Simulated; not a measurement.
# CaIr2: the cost of one run

Computed with an electronic-structure code (DFT PBE, scalar-relativistic, plane waves, PAW, unless a step's input says otherwise).

1 further run of the same task is left out (it didn't finish).

## 1. The starting structure

The structure is trigonal, space group R-3m (No. 166). Conventional cell: a = 3.404 Å, b = 3.404 Å, c = 16.386 Å, α = 90.00°, β = 90.00°, γ = 120.00°. Ca (site symmetry -3m) is surrounded by 6 Ir at 2.27 Å. Around Ir (site symmetry 3m) lie 3 Ca at 2.27 Å.

As a file:

```cif
data_structure
_symmetry_space_group_name_H-M 'R-3m:H'
_symmetry_Int_Tables_number 166
_cell_length_a 3.4042
_cell_length_b 3.4042
_cell_length_c 16.3862
_cell_angle_alpha 90.000
_cell_angle_beta 90.000
_cell_angle_gamma 120.000
_cell_volume 164.45
loop_
_atom_site_label
_atom_site_type_symbol
_atom_site_symmetry_multiplicity
_atom_site_Wyckoff_symbol
_atom_site_fract_x
_atom_site_fract_y
_atom_site_fract_z
_atom_site_occupancy
Ca1 Ca 3 a 0.00000 0.00000 0.00000 1
Ir1 Ir 6 c 0.00000 0.00000 0.26436 1
```

The cell is invented: species swapped into a database cell of MnO2 (R-3m, No. 166), with Ca on the Mn sites and Ir on the O sites. Its size is a rough estimate.

## 2. Probe: one point on a coarse mesh

input.yaml reads:

```yaml
crystal:
  lattice:
    - [1.70208221, 0.98269762, 5.462082]
    - [-1.70208221, 0.98269762, 5.462082]
    - [0.0, -1.96539524, 5.462082]
  atoms:
    - { symbol: Ca, position: [0.0, 0.0, 0.0] }
    - { symbol: Ir, position: [0.26436448, 0.26436448, 0.26436448] }
    - { symbol: Ir, position: [0.73563552, 0.73563552, 0.73563552] }
basis:
  ecutwfc: 420
kpoints:
  mp_grid: { grid: [6, 6, 6] }
hamiltonian:
  xc: pbe
scf:
  occupations: { method: gaussian, width: 0.1 }
  lower_state_search: "off"
output:
  forces: true
  stress: true
  eigenvalues: true
```

Launch:

```bash
$ dft run input.yaml --threads 1 --pin off --max-ram 2560MiB --backend cpu --events-out ev --progress --plain --runs-dir out
```

Q: Estimate wall time and peak memory on 1 thread of Arm Neoverse V2, shared host.

About 2.1 s, with a peak of 0.32 GiB.
